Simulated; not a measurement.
# Palladium, diamond: r²SCAN0 after r²SCAN

Aim: see what exact exchange does to the levels, and what it costs. Spin polarisation is left out. The geometry was relaxed under r²SCAN beforehand and is kept. Exact exchange is dear, so the k-mesh is coarse, and r²SCAN is run on the same mesh for comparison.

Computed with an electronic-structure code (DFT, plane waves (500 eV) with PBE-made PAW files, scalar-relativistic; functionals as named at each step, unless a step says otherwise).

## (1) The system as given

It takes space group Fd-3m (No. 227, cubic). Conventional cell: a = 5.739 Å, b = 5.739 Å, c = 5.739 Å, α = 90.00°, β = 90.00°, γ = 90.00°. Pd (site symmetry -43m) is surrounded by 4 Pd at 2.49 Å.

Coordinates:

```cif
data_structure
_symmetry_space_group_name_H-M 'P 1'
_symmetry_Int_Tables_number 1
_cell_length_a 4.0583
_cell_length_b 4.0583
_cell_length_c 4.0583
_cell_angle_alpha 60.000
_cell_angle_beta 60.000
_cell_angle_gamma 60.000
_cell_volume 47.26
loop_
_atom_site_label
_atom_site_type_symbol
_atom_site_fract_x
_atom_site_fract_y
_atom_site_fract_z
_atom_site_occupancy
Pd1 Pd 0.12500 0.12500 0.12500 1
Pd2 Pd 0.87500 0.87500 0.87500 1
```

## (2) r²SCAN on the coarse mesh

The run with r²SCAN.

Input file input.yaml:

```yaml
crystal:
  lattice:
    - [0.0, 2.8696511983, 2.8696511983]
    - [2.8696511983, 0.0, 2.8696511983]
    - [2.8696511983, 2.8696511983, 0.0]
  atoms:
    - { symbol: Pd, position: [0.125, 0.125, 0.125] }
    - { symbol: Pd, position: [0.875, 0.875, 0.875] }
hamiltonian:
  xc: r2scan
  pseudopotentials:
    kind: paw
    paw:
      Pd: "pseudopotentials/Pd.paw"
basis:
  ecutwfc: 500
  fft_grid_basis: typed
kpoints:
  mp_grid: { grid: [5, 5, 5], shift: [0, 0, 0] }
magnetization:
  spin_polarized: false
scf:
  occupations: { method: fermi_dirac, width: 0.1 }
```

The run is started by

```bash
$ dft run input.yaml --threads 4 --pin off --max-ram 8192MiB --backend cpu --events-out ev --progress --plain --runs-dir out
```

Output:

```text
Warning: RAYON_NUM_THREADS=4 ignored (pool sized by the plan → 4); use --threads N
Engine: dft, aarch64-unknown-linux-gnu
Pseudopotentials: kind: paw
Pseudopotential: Pd, paw, valence charge 18, recommended cutoff 500 eV (meta_gga), <dir>
Functional definition: r2SCAN
  parameter k0 = 0.174
  parameter k1 = 0.065
  parameter a1 = 4.9479
  exchange = r2scan_x(k0 = k0, k1 = k1, a1 = a1)
  correlation = r2scan_c
Crystal: 2 atoms, lattice volume = 47.263 Å³
Basis set: ecut = 500 eV, 1243 PW (Γ), exchange–correlation on 120×120×120 points (64 copies of the dense FFT grid, shifted against one another)
Bands: 22, of which v1, the nominal top of the filled ones, is band 18 counted from 1 (17 counted from 0)
Symmetry: 48 space group operations
Space group: Fd-3m (ITA 227), of the structure as read, at distance tolerance 3.6e-5 Å
k-points: 10 of 125
Non-local potential: Pd, projectors of the file, l = 0: 2, l = 1: 2, l = 2: 2, l = 3: 1
PAW form: soft (Blöchl's): semilocal exchange-correlation on the pseudo side does not see the compensation charge
PAW frozen core: Pd, regenerated for the run's functional (the file was generated under x = pbe(κ = 0.804, μ = 0.2195149727645171), c = pbe(β = 0.06672455060314922))
PAW one-centre angular grid: Pd, 590 points (default); XC on 160 Gauss nodes
Initial density: superposition of atomic densities (neutral atoms: chi_scale 0, normalization atom), corrected by the library's trained network
Initial wavefunctions: pseudopotential atomic-orbital guess
Functional: x = r2scan, c = r2scan; τ floored in thin density (d = 2e-4 eV/Å³)
SCF iter   1: F=—  HF=-13969.156719 eV  |F-HF|=—  |Δ(HF+E_count)|=         —  Δρ=1.73e-2  dr2=1.29e-1  dr2_τ=2.26e-2  ethr=1.77e-3  ⟨swp⟩=5.1  Hψ=952  notcnv=0
preconditioner: auto → LDOS  [metal: Δε(μ)=0.064 eV  Ē_g=7.278 eV  σ=0.100 eV  W_gap=0.16  n_scr=14 (ndim 8)  ℏωp=24.2 eV  f_vac=0.107  D(μ)=5.28/eV (n_scr^D=64)  β→1.0]
SCF iter   2: F=—  HF=-13969.173749 eV  |F-HF|=—  |Δ(HF+E_count)|=   1.70e-2  Δρ=1.14e-2  dr2=4.96e-2  dr2_τ=5.49e-3  ethr=3.58e-4  ⟨swp⟩=2.1  Hψ=438  notcnv=0
SCF iter   3: F=—  HF=-13969.166393 eV  |F-HF|=—  |Δ(HF+E_count)|=   7.36e-3  Δρ=2.27e-3  dr2=2.73e-3  dr2_τ=2.60e-4  ethr=1.38e-4  ⟨swp⟩=2.0  Hψ=360  notcnv=0
SCF iter   4: F=—  HF=-13969.165830 eV  |F-HF|=—  |Δ(HF+E_count)|=   5.63e-4  Δρ=3.92e-4  dr2=1.04e-4  dr2_τ=3.60e-6  ethr=7.58e-6  ⟨swp⟩=2.3  Hψ=372  notcnv=0
SCF iter   5: F=—  HF=-13969.165836 eV  |F-HF|=—  |Δ(HF+E_count)|=   5.91e-6  Δρ=5.32e-5  dr2=8.16e-7  dr2_τ=1.57e-7  ethr=2.89e-7  ⟨swp⟩=2.0  Hψ=317  notcnv=0
SCF iter   6: F=—  HF=-13969.165832 eV  |F-HF|=—  |Δ(HF+E_count)|=   4.22e-6  Δρ=4.94e-6  dr2=7.43e-9  dr2_τ=1.29e-9  ethr=2.78e-10  ⟨swp⟩=3.0  Hψ=631  notcnv=0
SCF iter   7: F=-13969.165832 eV  HF=-13969.165832 eV  |F-HF|=4.00e-11  |Δ(HF+E_count)|=   1.70e-9  Δρ=4.17e-7  dr2=3.64e-11  dr2_τ=7.16e-12  ethr=2.06e-11  ⟨swp⟩=1.0  Hψ=592  notcnv=0
SCF 1 converged in 7 iterations: F = -13969.165832 eV  dr2 = 3.64e-11
SCF converged after 7 iterations
Free energy (F): -13969.165832 eV
Harris-Foulkes:  -13969.165832 eV  (|F-HF|=4.00e-11)
Internal energy: -13969.002327 eV  (E = F + TS)
E sigma→0 (E₀):  -13969.084080 eV
Entropy (-TS):   -0.163505 eV (-81.752 meV/atom)
Fermi energy:    10.452912 eV
--- Per-component energies (eV) ---
  E_band       = -631.652910
  E_kinetic    = 1031.422272
  E_local      = -5413.640772  (includes V_loc(G=0)·N_el)
  E_nonlocal   = 437.430107
  E_hartree    = 2219.308023
  E_xc         = -317.602016
  E_vxc        = -461.096031  (∫ρ·V_xc dr)
  E_paw        = -7546.082030  (= ΣΔE_a)
  E_vpaw       = -698.739052  (= ΣTr[D̂ρ^β])
  E_aug_tail   = 0.000227  (compensation charges beyond the density's cutoff)
  E_vtau       = 34.354404  (kinetic-family band-sum trace: ∫τ·v_τ [+ j·A + Jᵃ·Aᵃ] dr)
  E_ewald      = -4378.933965
  E_core_change = -0.904173  (= ΣΔE_core)
  E_smearing   = -0.163505  (= −TS)
  E_closure    = -0.000000  (closes the sum)
  Σ components = -13969.165832   (vs F -13969.165832, Δ=0.00e0)
```

Run time: 1.2 s. Hardware: 4 threads of Arm Neoverse V2, shared host; peak memory 0.36 GiB.

## (3) r²SCAN0, coarse mesh

The run with r²SCAN0.

input.yaml: that of step 2 with these lines changed.

```diff
@@ -9,3 +9,3 @@
 hamiltonian:
-  xc: r2scan
+  xc: r2scan0
   pseudopotentials:
```

The run is started by

```bash
$ dft run input.yaml --threads 4 --pin off --max-ram 8192MiB --backend cpu --events-out ev --progress --plain --runs-dir out
```

Output:

```text
Warning: RAYON_NUM_THREADS=4 ignored (pool sized by the plan → 4); use --threads N
Engine: dft, aarch64-unknown-linux-gnu
Pseudopotentials: kind: paw
Pseudopotential: Pd, paw, valence charge 18, recommended cutoff 500 eV (meta_gga), <dir>
Functional definition: r2SCAN0
  parameter a = 0.25
  parameter k0 = 0.174
  parameter k1 = 0.065
  parameter a1 = 4.9479
  exchange = (1 - a)*r2scan_x(k0 = k0, k1 = k1, a1 = a1) + a*exact_x
  correlation = r2scan_c
Crystal: 2 atoms, lattice volume = 47.263 Å³
Basis set: ecut = 500 eV, 1243 PW (Γ), exchange–correlation on 120×120×120 points (64 copies of the dense FFT grid, shifted against one another)
Bands: 22, of which v1, the nominal top of the filled ones, is band 18 counted from 1 (17 counted from 0)
Symmetry: 48 space group operations
Space group: Fd-3m (ITA 227), of the structure as read, at distance tolerance 3.6e-5 Å
k-points: 10 of 125
Non-local potential: Pd, projectors of the file, l = 0: 2, l = 1: 2, l = 2: 2, l = 3: 1
PAW form: soft (Blöchl's): semilocal exchange-correlation on the pseudo side does not see the compensation charge
PAW frozen core: Pd, regenerated for the run's functional, and the local potential with it (the file was generated under x = pbe(κ = 0.804, μ = 0.2195149727645171), c = pbe(β = 0.06672455060314922))
PAW one-centre angular grid: Pd, 590 points (default); XC on 160 Gauss nodes
Initial density: superposition of atomic densities (neutral atoms: chi_scale 0, normalization atom), corrected by the library's trained network
Initial wavefunctions: pseudopotential atomic-orbital guess
Functional: x = r2scan, c = r2scan; τ floored in thin density (d = 2e-4 eV/Å³), warm-up for x = 0.75 r2scan + 0.25 exact, c = r2scan; τ floored in thin density (d = 2e-4 eV/Å³)
SCF iter   1: F=—  HF=-13969.156182 eV  |F-HF|=—  |Δ(HF+E_count)|=         —  Δρ=1.65e-2  dr2=1.12e-1  dr2_τ=2.14e-2  ethr=1.77e-3  ⟨swp⟩=9.2  Hψ=1007  notcnv=0
preconditioner: auto → Kerker (q_TF=auto, 2.607 Å⁻¹)  [metal: Δε(μ)=0.064 eV  Ē_g=7.272 eV  σ=0.100 eV  W_gap=0.16  n_scr=14 (ndim 8)  ℏωp=24.2 eV  f_vac=0.107  D(μ)=5.28/eV (n_scr^D=64)]
SCF iter   2: F=—  HF=-13969.169762 eV  |F-HF|=—  |Δ(HF+E_count)|=   1.36e-2  Δρ=7.33e-3  dr2=1.19e-2  dr2_τ=2.15e-3  ethr=3.12e-4  ⟨swp⟩=3.0  Hψ=485  notcnv=0
SCF iter   3: F=—  HF=-13969.169279 eV  |F-HF|=—  |Δ(HF+E_count)|=   4.83e-4  Δρ=3.14e-3  dr2=5.78e-3  dr2_τ=2.13e-4  ethr=3.31e-5  ⟨swp⟩=2.7  Hψ=422  notcnv=0
SCF iter   4: F=—  HF=-13969.168127 eV  |F-HF|=—  |Δ(HF+E_count)|=   1.15e-3  Δρ=7.86e-4  dr2=6.35e-4  dr2_τ=1.07e-5  ethr=1.61e-5  ⟨swp⟩=2.8  Hψ=419  notcnv=0
SCF iter   5: F=—  HF=-13969.168147 eV  |F-HF|=—  |Δ(HF+E_count)|=   1.98e-5  Δρ=5.39e-4  dr2=9.92e-5  dr2_τ=1.06e-5  ethr=1.76e-6  ⟨swp⟩=3.0  Hψ=519  notcnv=0
iter 6 solved again at ethr=1.49e-8 eV; its pass at ethr=2.75e-7 eV (dr2=5.38e-6 eV) is discarded
SCF iter   6: F=—  HF=-13969.168164 eV  |F-HF|=—  |Δ(HF+E_count)|=   1.70e-5  Δρ=1.14e-4  dr2=5.36e-6  dr2_τ=4.37e-7  ethr=1.49e-8  ⟨swp⟩=2.5  Hψ=846  notcnv=0
SCF iter   7: F=—  HF=-13969.168165 eV  |F-HF|=—  |Δ(HF+E_count)|=   1.07e-6  Δρ=1.53e-5  dr2=5.91e-8  dr2_τ=6.65e-9  ethr=1.49e-8  ⟨swp⟩=3.0  Hψ=518  notcnv=0
SCF iter   8: F=—  HF=-13969.168165 eV  |F-HF|=—  |Δ(HF+E_count)|=   9.47e-8  Δρ=3.25e-6  dr2=3.99e-9  dr2_τ=1.63e-10  ethr=1.64e-10  ⟨swp⟩=3.0  Hψ=579  notcnv=0
SCF iter   9: F=-13969.168165 eV  HF=-13969.168165 eV  |F-HF|=2.91e-11  |Δ(HF+E_count)|=   2.14e-9  Δρ=5.13e-7  dr2=1.04e-10  dr2_τ=6.72e-12  ethr=1.11e-11  ⟨swp⟩=3.0  Hψ=504  notcnv=0
SCF 1 converged in 9 iterations: F = -13969.168165 eV  dr2 = 1.04e-10
Initial density: handed on by an earlier stage of this run
Initial wavefunctions: those handed on with the density
Functional: x = 0.75 r2scan + 0.25 exact, c = r2scan; τ floored in thin density (d = 2e-4 eV/Å³)
Frozen-core exchange: fock
iter 1 solved again at ethr=2.03e-4 eV; its pass at ethr=1.00e-1 eV (dr2=7.30e-2 eV) is discarded
SCF iter   1: F=—  HF=-13966.344667 eV  |F-HF|=—  |Δ(HF+E_count)|=         —  Δρ=1.19e-2  dr2=9.66e-2  dr2_τ=4.77e-3  ethr=2.03e-4  ⟨swp⟩=3.5  Hψ=916  notcnv=0
preconditioner: auto → Kerker (q_TF=auto, 2.607 Å⁻¹)  [metal: Δε(μ)=0.177 eV  Ē_g=9.218 eV  σ=0.100 eV  W_gap=0.37  n_scr=14 (ndim 8)  ℏωp=24.2 eV  f_vac=0.125  D(μ)=3.13/eV (n_scr^D=26)]
SCF iter   2: F=—  HF=-13966.325437 eV  |F-HF|=—  |Δ(HF+E_count)|=   1.92e-2  Δρ=5.37e-3  dr2=2.82e-2  dr2_τ=1.10e-3  ethr=2.03e-4  ⟨swp⟩=2.3  Hψ=428  notcnv=0
SCF iter   3: F=—  HF=-13966.321764 eV  |F-HF|=—  |Δ(HF+E_count)|=   3.67e-3  Δρ=1.45e-3  dr2=1.25e-2  dr2_τ=1.76e-4  ethr=4.45e-5  ⟨swp⟩=3.0  Hψ=462  notcnv=0
SCF iter   4: F=—  HF=-13966.321370 eV  |F-HF|=—  |Δ(HF+E_count)|=   3.94e-4  Δρ=6.68e-4  dr2=1.02e-2  dr2_τ=8.56e-6  ethr=5.31e-6  ⟨swp⟩=2.9  Hψ=437  notcnv=0
SCF iter   5: F=—  HF=-13966.321352 eV  |F-HF|=—  |Δ(HF+E_count)|=   1.76e-5  Δρ=1.89e-4  dr2=1.52e-5  dr2_τ=7.54e-7  ethr=7.41e-7  ⟨swp⟩=2.8  Hψ=428  notcnv=0
SCF iter   6: F=—  HF=-13966.321357 eV  |F-HF|=—  |Δ(HF+E_count)|=   4.46e-6  Δρ=6.39e-5  dr2=2.08e-6  dr2_τ=9.30e-8  ethr=4.21e-8  ⟨swp⟩=3.0  Hψ=545  notcnv=0
SCF iter   7: F=-13966.321356 eV  HF=-13966.321356 eV  |F-HF|=4.84e-9  |Δ(HF+E_count)|=   3.42e-7  Δρ=8.47e-6  dr2=2.81e-8  dr2_τ=6.52e-9  ethr=5.78e-9  ⟨swp⟩=3.0  Hψ=529  notcnv=0
SCF 2 converged in 7 iterations: F = -13966.321356 eV  dr2 = 2.81e-8
hybrid outer 1: dexx = +3.286e-2 eV, tail = 2.19e-2 eV
Frozen-core exchange: fock
SCF iter   1: F=—  HF=-13966.362648 eV  |F-HF|=—  |Δ(HF+E_count)|=         —  Δρ=2.75e-3  dr2=5.84e-3  dr2_τ=1.27e-4  ethr=3.05e-4  ⟨swp⟩=2.2  Hψ=444  notcnv=0
preconditioner: auto → Kerker (q_TF=auto, 2.607 Å⁻¹)  [metal: Δε(μ)=0.065 eV  Ē_g=9.089 eV  σ=0.100 eV  W_gap=0.16  n_scr=14 (ndim 8)  ℏωp=24.2 eV  f_vac=0.139  D(μ)=2.64/eV (n_scr^D=26)]
iter 2 solved again at ethr=2.29e-8 eV; its pass at ethr=1.20e-5 eV (dr2=8.25e-6 eV) is discarded
SCF iter   2: F=—  HF=-13966.361459 eV  |F-HF|=—  |Δ(HF+E_count)|=   1.19e-3  Δρ=3.00e-4  dr2=1.16e-3  dr2_τ=3.01e-6  ethr=2.29e-8  ⟨swp⟩=3.6  Hψ=1055  notcnv=0
SCF iter   3: F=-13966.364589 eV  HF=-13966.364784 eV  |F-HF|=1.94e-4  |Δ(HF+E_count)|=   3.32e-3  Δρ=7.75e-4  dr2=7.88e-4  dr2_τ=8.65e-6  ethr=2.29e-8  ⟨swp⟩=4.0  Hψ=652  notcnv=0
SCF 3 stopped early in 3 iterations: F = -13966.364589 eV  dr2 = 7.88e-4
hybrid outer 2: dexx = +4.988e-3 eV, tail = 2.58e-3 eV, Δε = 1.88e-1 eV (about 4.51e-2 eV left of the loop's levels)
Frozen-core exchange: fock
SCF iter   1: F=—  HF=-13966.365717 eV  |F-HF|=—  |Δ(HF+E_count)|=         —  Δρ=5.35e-4  dr2=3.21e-4  dr2_τ=4.30e-6  ethr=2.24e-5  ⟨swp⟩=2.0  Hψ=440  notcnv=0
preconditioner: auto → Kerker (q_TF=auto, 2.607 Å⁻¹)  [metal: Δε(μ)=0.176 eV  Ē_g=9.071 eV  σ=0.100 eV  W_gap=0.38  n_scr=14 (ndim 8)  ℏωp=24.2 eV  f_vac=0.144  D(μ)=2.31/eV (n_scr^D=14)]
iter 2 solved again at ethr=6.56e-9 eV; its pass at ethr=2.06e-7 eV (dr2=2.36e-6 eV) is discarded
SCF iter   2: F=—  HF=-13966.365699 eV  |F-HF|=—  |Δ(HF+E_count)|=   1.75e-5  Δρ=1.63e-4  dr2=2.49e-4  dr2_τ=2.38e-7  ethr=6.56e-9  ⟨swp⟩=2.1  Hψ=930  notcnv=0
SCF iter   3: F=—  HF=-13966.366332 eV  |F-HF|=—  |Δ(HF+E_count)|=   6.32e-4  Δρ=2.77e-4  dr2=8.11e-5  dr2_τ=9.41e-7  ethr=6.53e-9  ⟨swp⟩=4.0  Hψ=653  notcnv=0
SCF iter   4: F=—  HF=-13966.366540 eV  |F-HF|=—  |Δ(HF+E_count)|=   2.08e-4  Δρ=4.42e-4  dr2=4.26e-5  dr2_τ=2.11e-6  ethr=6.53e-9  ⟨swp⟩=4.1  Hψ=672  notcnv=0
SCF iter   5: F=—  HF=-13966.366536 eV  |F-HF|=—  |Δ(HF+E_count)|=   4.18e-6  Δρ=7.42e-5  dr2=2.81e-5  dr2_τ=3.84e-7  ethr=6.53e-9  ⟨swp⟩=3.0  Hψ=580  notcnv=0
Mixer restart at iter 5: flushing history
SCF iter   6: F=—  HF=-13966.366595 eV  |F-HF|=—  |Δ(HF+E_count)|=   5.89e-5  Δρ=4.90e-5  dr2=1.03e-5  dr2_τ=6.65e-8  ethr=3.10e-9  ⟨swp⟩=3.4  Hψ=556  notcnv=0
SCF iter   7: F=—  HF=-13966.366613 eV  |F-HF|=—  |Δ(HF+E_count)|=   1.89e-5  Δρ=3.98e-5  dr2=1.08e-5  dr2_τ=4.70e-8  ethr=2.08e-9  ⟨swp⟩=3.0  Hψ=577  notcnv=0
SCF iter   8: F=—  HF=-13966.366630 eV  |F-HF|=—  |Δ(HF+E_count)|=   1.61e-5  Δρ=5.62e-5  dr2=1.27e-5  dr2_τ=3.01e-8  ethr=7.13e-10  ⟨swp⟩=3.0  Hψ=459  notcnv=0
Mixer restart at iter 8: flushing history
SCF iter   9: F=—  HF=-13966.366583 eV  |F-HF|=—  |Δ(HF+E_count)|=   4.62e-5  Δρ=3.43e-5  dr2=8.83e-6  dr2_τ=9.38e-9  ethr=7.13e-10  ⟨swp⟩=3.0  Hψ=474  notcnv=0
SCF iter  10: F=—  HF=-13966.366600 eV  |F-HF|=—  |Δ(HF+E_count)|=   1.71e-5  Δρ=5.02e-5  dr2=1.02e-5  dr2_τ=2.51e-8  ethr=4.99e-10  ⟨swp⟩=3.0  Hψ=485  notcnv=0
Mixer restart at iter 10: flushing history
SCF iter  11: F=—  HF=-13966.366600 eV  |F-HF|=—  |Δ(HF+E_count)|=   4.98e-9  Δρ=5.27e-5  dr2=1.02e-5  dr2_τ=2.83e-8  ethr=4.99e-10  ⟨swp⟩=2.0  Hψ=407  notcnv=0
SCF iter  12: F=—  HF=-13966.366619 eV  |F-HF|=—  |Δ(HF+E_count)|=   1.89e-5  Δρ=6.09e-5  dr2=1.23e-5  dr2_τ=3.61e-8  ethr=4.99e-10  ⟨swp⟩=3.0  Hψ=448  notcnv=0
SCF iter  13: F=—  HF=-13966.366642 eV  |F-HF|=—  |Δ(HF+E_count)|=   2.24e-5  Δρ=6.92e-5  dr2=1.51e-5  dr2_τ=4.68e-8  ethr=4.99e-10  ⟨swp⟩=3.0  Hψ=492  notcnv=0
SCF iter  14: F=—  HF=-13966.366730 eV  |F-HF|=—  |Δ(HF+E_count)|=   8.83e-5  Δρ=2.26e-4  dr2=3.32e-5  dr2_τ=5.47e-7  ethr=4.99e-10  ⟨swp⟩=4.0  Hψ=635  notcnv=0
SCF iter  15: F=—  HF=-13966.367144 eV  |F-HF|=—  |Δ(HF+E_count)|=   4.14e-4  Δρ=6.37e-4  dr2=1.41e-4  dr2_τ=4.31e-6  ethr=4.99e-10  ⟨swp⟩=4.6  Hψ=714  notcnv=0
SCF iter  16: F=—  HF=-13966.367136 eV  |F-HF|=—  |Δ(HF+E_count)|=   8.78e-6  Δρ=7.14e-5  dr2=1.03e-4  dr2_τ=1.39e-7  ethr=4.99e-10  ⟨swp⟩=4.0  Hψ=733  notcnv=0
SCF iter  17: F=—  HF=-13966.368628 eV  |F-HF|=—  |Δ(HF+E_count)|=   1.49e-3  Δρ=1.20e-3  dr2=2.15e-4  dr2_τ=1.61e-5  ethr=4.99e-10  ⟨swp⟩=4.9  Hψ=846  notcnv=0
SCF iter  18: F=—  HF=-13966.368615 eV  |F-HF|=—  |Δ(HF+E_count)|=   1.33e-5  Δρ=8.25e-4  dr2=1.55e-4  dr2_τ=4.76e-6  ethr=4.99e-10  ⟨swp⟩=4.0  Hψ=643  notcnv=0
SCF iter  19: F=—  HF=-13966.368599 eV  |F-HF|=—  |Δ(HF+E_count)|=   1.64e-5  Δρ=1.76e-4  dr2=9.55e-5  dr2_τ=2.03e-7  ethr=4.99e-10  ⟨swp⟩=4.0  Hψ=749  notcnv=0
SCF iter  20: F=—  HF=-13966.368731 eV  |F-HF|=—  |Δ(HF+E_count)|=   1.32e-4  Δρ=9.13e-4  dr2=1.61e-4  dr2_τ=9.58e-6  ethr=4.99e-10  ⟨swp⟩=4.9  Hψ=852  notcnv=0
SCF iter  21: F=—  HF=-13966.368713 eV  |F-HF|=—  |Δ(HF+E_count)|=   1.81e-5  Δρ=2.18e-4  dr2=9.62e-5  dr2_τ=3.14e-7  ethr=4.99e-10  ⟨swp⟩=4.0  Hψ=772  notcnv=0
SCF iter  22: F=—  HF=-13966.369002 eV  |F-HF|=—  |Δ(HF+E_count)|=   2.89e-4  Δρ=3.23e-4  dr2=8.03e-6  dr2_τ=1.22e-6  ethr=4.99e-10  ⟨swp⟩=4.6  Hψ=726  notcnv=0
SCF iter  23: F=-13966.369000 eV  HF=-13966.369000 eV  |F-HF|=8.07e-9  |Δ(HF+E_count)|=   2.01e-6  Δρ=5.53e-6  dr2=2.88e-7  dr2_τ=1.36e-9  ethr=4.99e-10  ⟨swp⟩=3.9  Hψ=615  notcnv=0
SCF 4 stopped early in 23 iterations: F = -13966.369000 eV  dr2 = 2.88e-7
hybrid outer 3: dexx = +2.678e-2 eV, tail = 9.91e-5 eV, Δε = 2.68e-1 eV (about 4.77e-2 eV left of the loop's levels)
Frozen-core exchange: fock
SCF iter   1: F=—  HF=-13966.369513 eV  |F-HF|=—  |Δ(HF+E_count)|=         —  Δρ=5.08e-5  dr2=1.91e-6  dr2_τ=5.25e-8  ethr=2.87e-7  ⟨swp⟩=2.7  Hψ=450  notcnv=0
preconditioner: auto → none  [insulator: Δε(μ)=0.355 eV  Ē_g=8.959 eV  σ=0.100 eV  W_gap=0.71  n_scr=14 (ndim 8)  ℏωp=24.2 eV  f_vac=0.144  D(μ)=1.47/eV (n_scr^D=14)]
SCF iter   2: F=—  HF=-13966.369518 eV  |F-HF|=—  |Δ(HF+E_count)|=   4.95e-6  Δρ=2.95e-5  dr2=6.20e-7  dr2_τ=7.14e-9  ethr=3.90e-10  ⟨swp⟩=3.5  Hψ=582  notcnv=0
SCF iter   3: F=—  HF=-13966.369520 eV  |F-HF|=—  |Δ(HF+E_count)|=   2.17e-6  Δρ=3.61e-5  dr2=1.00e-7  dr2_τ=1.04e-8  ethr=1.58e-10  ⟨swp⟩=3.7  Hψ=523  notcnv=0
iter 4 solved again at ethr=2.67e-12 eV; its pass at ethr=1.58e-10 eV (dr2=9.61e-10 eV) is discarded
SCF iter   4: F=-13966.369520 eV  HF=-13966.369520 eV  |F-HF|=1.01e-9  |Δ(HF+E_count)|=   3.43e-8  Δρ=3.07e-6  dr2=5.58e-9  dr2_τ=5.60e-10  ethr=2.67e-12  ⟨swp⟩=3.0  Hψ=912  notcnv=0
SCF 5 converged in 4 iterations: F = -13966.369520 eV  dr2 = 5.58e-9
hybrid outer 4: dexx = +1.634e-5 eV, tail = 9.60e-8 eV, Δε = 1.35e-2 eV (about 2.24e-3 eV left of the loop's levels)
hybrid SCF converged: 4 outer / 37 inner (+9 warm-up), last move |dexx| = 1.63e-5 eV, tail = 9.60e-8 eV
Stability not checked: this state was not tested for a lower state beside it, because the functional holds exact exchange (a hybrid, or Hartree-Fock), whose exchange loop this test does not read (fock_operator; see scf.lower_state_search)
Free energy (F): -13966.369520 eV
Frozen-core exchange: fock
Harris-Foulkes:  -13966.369520 eV  (|F-HF|=1.01e-9)
Internal energy: -13966.314284 eV  (E = F + TS)
E sigma→0 (E₀):  -13966.341902 eV
Entropy (-TS):   -0.055236 eV (-27.618 meV/atom)
Fermi energy:    9.722101 eV
--- Per-component energies (eV) ---
  E_band       = -713.352045
  E_kinetic    = 1036.296120
  E_local      = -5428.741226  (includes V_loc(G=0)·N_el)
  E_nonlocal   = 438.009425
  E_hartree    = 2231.507553
  E_xc         = -246.852189
  E_vxc        = -352.481886  (∫ρ·V_xc dr)
  E_exx        = -156.474246  (= α·E_x^exact, valence–valence)
  E_paw        = -7459.430097  (= ΣΔE_a)
  E_vpaw       = -580.315422  (= ΣTr[D̂ρ^β])
  E_aug_tail   = 0.000227  (compensation charges beyond the density's cutoff)
  E_vtau       = 23.813686  (kinetic-family band-sum trace: ∫τ·v_τ [+ j·A + Jᵃ·Aᵃ] dr)
  E_ewald      = -4378.933965
  E_core_change = -1.695886  (= ΣΔE_core)
  E_smearing   = -0.055236  (= −TS)
  E_closure    = 0.000000  (closes the sum)
  Σ components = -13966.369520   (vs F -13966.369520, Δ=0.00e0)
--- Band table (eV; the first three rows and the last of 10) ---
  k-point 0: bands = ["-80.2585", "-80.0985", "-44.2253", "-44.2253", "-44.2253", "-43.8320", "-43.8320", "-43.8320", "4.9018", "5.3389", "5.3389", "5.5468", "5.5468", "5.5468", "7.8472", "7.8472", "7.8472", "9.1869", "9.1869", "23.9174"]
  k-point 1: bands = ["-80.2477", "-80.1095", "-44.2379", "-44.2379", "-44.2168", "-43.8423", "-43.8201", "-43.8201", "5.1746", "5.1746", "5.3906", "5.7245", "5.8534", "5.8534", "7.7249", "7.7901", "7.7901", "9.2901", "9.2901", "18.6417"]
  k-point 2: bands = ["-80.2242", "-80.1332", "-44.2570", "-44.2570", "-44.2039", "-43.8604", "-43.8035", "-43.8035", "5.3124", "5.3124", "5.5119", "5.7721", "5.7721", "6.2688", "8.0529", "8.0529", "9.1232", "9.1232", "9.1793", "13.8263"]
  k-point 9: bands = ["-80.1989", "-80.1587", "-44.2979", "-44.2856", "-44.0937", "-43.9723", "-43.7764", "-43.7645", "4.8975", "4.9421", "5.8168", "6.2417", "6.3087", "6.8988", "7.0627", "7.6174", "9.4719", "9.5649", "11.7823", "14.7589"]
  guard bands above this table: 2 of the run's 22 bands. The solve was not asked for them (output.publish_guard_bands: true or output.eigenvalues: true publishes all)
```

It took 9.3 s on 4 threads of Arm Neoverse V2, shared host; peak memory 1.1 GiB.

## (4) The functionals compared

```
functional               gap on the mesh  Fermi energy (eV)  SCF cycles  exchange loops  CPU time
    r²SCAN  none (levels filled in part)             10.453           7               -     2.8 s
   r²SCAN0  none (levels filled in part)              9.722          46               4      32 s
```

(Part 1 of 2 ends here.)
